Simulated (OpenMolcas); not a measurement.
# A workflow on CH6NPSi (SMILES C1NP[SiH2]1), part 2 of 3

OpenMolcas 26.06.

## 5. An energy scan at SC-NEVPT2(2,2)/ANO-RCC-VDZP (DKH2, RICD fitting, pt2 variant SC-NEVPT2) (run 4)

File step4.inp:

```
>>> COPY $CurrDir/step2.RasOrb $Project.RasOrb
>>> ForEach K in (1, 2, 3, 4, 5, 6, 7, 8, 9)
&GATEWAY
Coord=$CurrDir/point$K.xyz
Basis=ANO-RCC-VDZP
Group=NoSym
RICD
&SEWARD
&RASSCF
FileOrb=$Project.RasOrb
Spin=1
Nactel=2 0 0
Inactive=23
Ras2=2
OrbListing=Nothing
&CASPT2
SC-NEVPT2
Frozen=12
>>> EndDo
```

On the command line:

```bash
export MOLCAS_MEM=1860
pymolcas step4.inp > step4.log
```

Standard output:

```text
--- Start Module: gateway ---

                                              &GATEWAY

                       available to each process: 1.9 GB of memory, 1 thread

++    Symmetry information:
      ---------------------

                    Character Table for C1

                             E
                    a        1  x, y, xy, Rz, z, xz, Ry, yz, Rx, I
--

++    Basis set information:
      ----------------------

      Basis set label: C.ANO-RCC...3S2P1D.

      Electronic valence basis set:
      ------------------
      Associated Effective Charge   6.000000 au
      Associated Actual Charge      6.000000 au
      Nuclear Model: Point charge

      Shell  nPrim  nBasis  Cartesian Spherical Contaminant
         s      14       3        X
         p       9       2        X
         d       4       1                 X

      Basis set label: N.ANO-RCC...3S2P1D.

      Electronic valence basis set:
      ------------------
      Associated Effective Charge   7.000000 au
      Associated Actual Charge      7.000000 au
      Nuclear Model: Point charge

      Shell  nPrim  nBasis  Cartesian Spherical Contaminant
         s      14       3        X
         p       9       2        X
         d       4       1                 X

      Basis set label: P.ANO-RCC...4S3P1D.

      Electronic valence basis set:
      ------------------
      Associated Effective Charge  15.000000 au
      Associated Actual Charge     15.000000 au
      Nuclear Model: Point charge

      Shell  nPrim  nBasis  Cartesian Spherical Contaminant
         s      17       4        X
         p      12       3        X
         d       5       1                 X

      Basis set label: SI.ANO-RCC...4S3P1D.

      Electronic valence basis set:
      ------------------
      Associated Effective Charge  14.000000 au
      Associated Actual Charge     14.000000 au
      Nuclear Model: Point charge

      Shell  nPrim  nBasis  Cartesian Spherical Contaminant
         s      17       4        X
         p      12       3        X
         d       5       1                 X

      Basis set label: H.ANO-RCC...2S1P.

      Electronic valence basis set:
      ------------------
      Associated Effective Charge   1.000000 au
      Associated Actual Charge      1.000000 au
      Nuclear Model: Point charge

      Shell  nPrim  nBasis  Cartesian Spherical Contaminant
         s       8       2        X
         p       4       1        X
--

++    Molecular structure info:
      -------------------------

                    ************************************************
                    **** Cartesian Coordinates / bohr, angstrom ****
                    ************************************************

     Center  Label                x              y              z                     x              y              z
        1      C1              -1.213193       1.295829      -0.462276             -0.641994       0.685723      -0.244626
        2      N2               0.501923       1.510313       1.702405              0.265606       0.799223       0.900874
        3      P3               1.607790      -1.481502       2.478516              0.850806      -0.783977       1.311574
[... 6 lines of this table left out ...]
       10      H10             -1.043684      -3.767126      -2.645855             -0.552294      -1.993477      -1.400126

                    ***************************************
                    *    InterNuclear Distances / bohr    *
                    ***************************************

               1 C1            2 N2            3 P3            4 SI4           5 H5            6 H6
    1 C1       0.000000
    2 N2       2.770103        0.000000
    3 P3       4.931508        3.282719        0.000000
    4 SI4      3.590985        4.595071        4.277381        0.000000
[... 5 lines of this table left out ...]
   10 H10      5.516362        7.010536        6.205930        2.809645        6.826590        5.756955

               7 H7            8 H8            9 H9           10 H10
    7 H7       0.000000
    8 H8       5.362609        0.000000
    9 H9       7.977561        7.361913        0.000000
   10 H10      8.725071        5.867326        4.589181        0.000000

                    *******************************************
                    *    InterNuclear Distances / angstrom    *
                    *******************************************

               1 C1            2 N2            3 P3            4 SI4           5 H5            6 H6
    1 C1       0.000000
    2 N2       1.465875        0.000000
    3 P3       2.609641        1.737140        0.000000
    4 SI4      1.900268        2.431607        2.263493        0.000000
[... 5 lines of this table left out ...]
   10 H10      2.919133        3.709816        3.284037        1.486800        3.612476        3.046449

               7 H7            8 H8            9 H9           10 H10
    7 H7       0.000000
    8 H8       2.837771        0.000000
    9 H9       4.221543        3.895756        0.000000
   10 H10      4.617109        3.104855        2.428490        0.000000

                    **************************************
                    *    Valence Bond Angles / degree    *
                    **************************************
                          Atom centers                 Phi
                      2 N2       1 C1       5 H5       113.03
                      2 N2       1 C1       6 H6       113.45
                      5 H5       1 C1       6 H6       108.78
                      1 C1       2 N2       7 H7       117.56
                      9 H9       4 SI4     10 H10      109.57

[... 141 lines left out ...]
                                         RASSCF iterations: Energy and convergence statistics
[... 22 lines left out ...]
      conf/sym  11     Coeff  Weight
[... 24 lines left out ...]
      Final state energy(ies):
[... 90 lines left out ...]
      Spin density orbitals for root   1 are written to the SPDORB.1 file
[... 93 lines left out ...]
      Reference energy:        -726.9726693861
[... 16 lines left out ...]
      Total energy:            -727.4901580810
[... 320 lines left out ...]
      Convergence after 12 iterations
[... 16 lines left out ...]
      Natural orbitals and occupation numbers for root  1
[... 23 lines left out ...]
::    RASSCF root number  1 Total energy:   -726.98304427
[... 100 lines left out ...]
 ###    WARNING: User changed nr of frozen orbitals.                         ###
[... 84 lines left out ...]
      Total energy:            -727.5013501784
[... 15 lines left out ...]
      Reference weight:           0.83283
[... 326 lines left out ...]
      Note: transformation to natural orbitals
[... 12 lines left out ...]
      *                                                    Final results                                                     *
[... 20 lines left out ...]
      Von Neumann Entropy (Root   1) =  0.11940
[... 145 lines left out ...]
      Imaginary shift                            0.00
[... 40 lines left out ...]
      Reference weight:           0.83162
[... 27 lines left out ...]
::    SC-NEVPT2 Root  1     Total energy:   -727.49762474
[... 314 lines left out ...]
      printout of CI-coefficients larger than  0.05 for root  1
[... 12 lines left out ...]
++    Final optimization conditions:
[... 46 lines left out ...]
      Dipole Moment (debye):
[... 134 lines left out ...]
 Compute H0 matrices for state    1
[... 29 lines left out ...]
  FINAL SC-NEVPT2 RESULT:
[... 246 lines left out ...]
      Nuclear repulsion energy =  219.87704352
[... 90 lines left out ...]
      energy=    -726.933581
[... 15 lines left out ...]
      RASSCF energy for state  1                   -726.93358093
[... 100 lines left out ...]
      Natural orbitals for root   1 are written to the RASORB.1 file
[... 92 lines left out ...]
  FINAL PC-NEVPT2 RESULT:
[... 15 lines left out ...]
      Reference energy:        -726.9335809287
[... 313 lines left out ...]
                                         RASSCF iterations: Energy and convergence statistics
[... 22 lines left out ...]
      conf/sym  11     Coeff  Weight
[... 24 lines left out ...]
      Final state energy(ies):
[... 91 lines left out ...]
      Spin density orbitals for root   1 are written to the SPDORB.1 file
[... 93 lines left out ...]
      Reference energy:        -726.9060986834
[... 16 lines left out ...]
      Total energy:            -727.4287165428
[... 319 lines left out ...]
      Convergence after 16 iterations
[... 16 lines left out ...]
      Natural orbitals and occupation numbers for root  1
[... 23 lines left out ...]
::    RASSCF root number  1 Total energy:   -726.88606777
[... 100 lines left out ...]
 ###    WARNING: User changed nr of frozen orbitals.                         ###
[... 84 lines left out ...]
      Total energy:            -727.4088734818
[... 15 lines left out ...]
      Reference weight:           0.82509
[... 326 lines left out ...]
      Note: transformation to natural orbitals
[... 12 lines left out ...]
      *                                                    Final results                                                     *
[... 20 lines left out ...]
      Von Neumann Entropy (Root   1) =  0.92873
[... 145 lines left out ...]
      Imaginary shift                            0.00
[... 40 lines left out ...]
      Reference weight:           0.82494
[... 27 lines left out ...]
::    SC-NEVPT2 Root  1     Total energy:   -727.39722398
[... 314 lines left out ...]
      printout of CI-coefficients larger than  0.05 for root  1
[... 12 lines left out ...]
++    Final optimization conditions:
[... 46 lines left out ...]
      Dipole Moment (debye):
[... 11 lines left out ...]
      LoProp population analysis for root number:  1
      -----------------------------------------------

++    LoProp analysis:
      ----------------

++    Static properties:
      ------------------

      LoProp Charges per center

                   C1       N2       P3       SI4      H5       H6       H7       H8       H9       H10
      Nuclear      6.0000   7.0000  15.0000  14.0000   1.0000   1.0000   1.0000   1.0000   1.0000   1.0000
      Electronic  -6.2957  -7.5324 -14.9117 -13.3997  -0.9035  -0.9182  -0.7826  -1.0024  -1.1255  -1.1283

      Total       -0.2957  -0.5324   0.0883   0.6003   0.0965   0.0818   0.2174  -0.0024  -0.1255  -0.1283
--

      Natural Bond Order analysis for root number:  1

++    Natural Bond Order analysis
      ---------------------------
      Based on LoProp computed density
      -------------------------------------------------------------------------------------
      Atom A       Atom B       Bond Order
        C1           SI4            0.776
      -------------------------------------------------------------------------------------
      NBO located      1.552 electrons involved in    1 bonds.
      NBO located      0.991 non-bonded electrons on atom C1
      NBO located      1.000 non-bonded electrons on atom N2
      NBO located      1.004 non-bonded electrons on atom P3
      NBO located      0.998 non-bonded electrons on atom P3
      NBO located      1.000 non-bonded electrons on atom P3
      NBO located      0.999 non-bonded electrons on atom P3
      NBO located      1.000 non-bonded electrons on atom P3
      NBO located      0.971 non-bonded electrons on atom SI4
      NBO located      1.001 non-bonded electrons on atom SI4
      NBO located      1.000 non-bonded electrons on atom SI4
      NBO located      0.999 non-bonded electrons on atom SI4
      NBO located      1.000 non-bonded electrons on atom SI4
      The remaining   13.464 electrons are to be considered as diffuse
--

--

      Average orbitals are written to the RASORB file
      Natural orbitals for root   1 are written to the RASORB.1 file
      Spin density orbitals for root   1 are written to the SPDORB.1 file

--- Stop Module: rasscf /rc=_RC_ALL_IS_WELL_ ---
--- Module rasscf spent 5 seconds ---

--- Start Module: caspt2 ---

                                              &CASPT2

                       available to each process: 1.9 GB of memory, 1 thread

 ###############################################################################
 ###    WARNING: User changed nr of frozen orbitals.                         ###
 ###############################################################################

++    Wave function specifications:
      -----------------------------

      Number of closed shell electrons          22
      Number of electrons in active shells       2
      Max number of holes in RAS1 space          0
      Max number of electrons in RAS3 space      0
      Number of inactive orbitals               11
      Number of active orbitals                  2
      Number of secondary orbitals              69
      Spin quantum number                      0.0
      State symmetry                             1
      Number of CSFs                             3
      Number of CASSCF root(s) available         1
      NEVPT2 state passed to geometry opt.       1
      A file JOBMIX will be created
      This is a CASSCF or RASSCF reference function
--

++    Orbital specifications:
      -----------------------

      Symmetry species                           1
                                                 a
      Frozen orbitals                           12
      Inactive orbitals                         11
      Active orbitals                            2
      Secondary orbitals                        69
      Deleted orbitals                           0
      Number of basis functions                 94
--

++    NEVPT2 specifications:
      ----------------------

      Type of calculation                        SS-NEVPT2
      Internal contraction for energies          partially and strongly contracted
                                                 (PC-NEVPT2 and SC-NEVPT2)
      Denominator threshold for SC-NEVPT2        1.00E-09
      Fock operator                              state-specific
      0th-order Hamiltonian                      DYALL
      IPEA shift                                 0.00
      Real shift                                 0.00
      Imaginary shift                            0.00
      The input orbitals will be transformed to quasi-canonical
--

--------------------------------------------------------------------------------
 Estimated memory requirements:
  POLY3 :                   250070
  RHS:                      595676
  SIGMA :                   568780
  PRPCTL:                        0
 Available workspace:    232484812

++ NEVPT2 computation for group   1

********************************************************************************
 Multi-State initialization phase begins for group   1
--------------------------------------------------------------------------------
********************************************************************************
 Compute H0 matrices for state    1
--------------------------------------------------------------------------------
--------------------------------------------------------------------------------
 H0 matrices have been computed.

********************************************************************************
  NEVPT2 EQUATION SOLUTION
--------------------------------------------------------------------------------

  Total nr of NEVPT2 parameters:
   Before reduction:      426416
   After  reduction:      415537

 Variance of |WF0>:       1.5503438540
-----------------------------------------------------------------------------------------------------------------------------

  FINAL PC-NEVPT2 RESULT:

      Reference energy:        -726.8721715277
      E2 (Non-variational):      -0.5210050191
      E2 (Variational):          -0.5210050191
      Total energy:            -727.3931765468
      Residual norm:              0.0000000000
      Reference weight:           0.82516

      Contributions to the PC-NEVPT2 correlation energy
      Active & Virtual Only:         -0.0000513715
      One Inactive Excited:          -0.0407595332
      Two Inactive Excited:          -0.4801941144

  FINAL SC-NEVPT2 RESULT:

      Reference energy:        -726.8721715277
      E2 (Non-variational):      -0.5209912248
      E2 (Variational):          -0.5209912248
      Total energy:            -727.3931627525
      Residual norm:              0.0000000000
      Reference weight:           0.82520

      Contributions to the SC-NEVPT2 correlation energy
      Active & Virtual only:         -0.0000514275
      One Inactive Excited:          -0.0407461010
      Two Inactive Excited:          -0.4801936964

   (Skip denominator check etc. with SC-NEVPT2 wavefunction)

   (Skipping property calculation,
    use PROP keyword to activate)
--

  Total SC-NEVPT2 energies:
::    SC-NEVPT2 Root  1     Total energy:   -727.39316275

  A NEW JOBIPH FILE NAMED 'JOBMIX' IS PREPARED.
********************************************************************************
--- Stop Module: caspt2 /rc=_RC_ALL_IS_WELL_ ---
--- Module caspt2 spent 1 second ---

>>> END FOREACH

.##################.
.# Happy landing! #.
.##################.

    Timing: Wall=107.14 User=97.27 System=8.88
```

It took 1.8 min on 1 thread of AMD EPYC 7R43 (Zen 3), shared host; peak memory 0.082 GiB.

The scan, from its lowest point:

```
H8–P3 (Å)  energy (kJ/mol)
    1.301             29.3
    1.446              0.0
    1.591              9.7
    1.808             53.5
    2.097            121.3
    2.458            190.6
    2.892            242.9
    3.471            273.3
    4.338            283.9
```

(Part 2 of 3 ends here.)
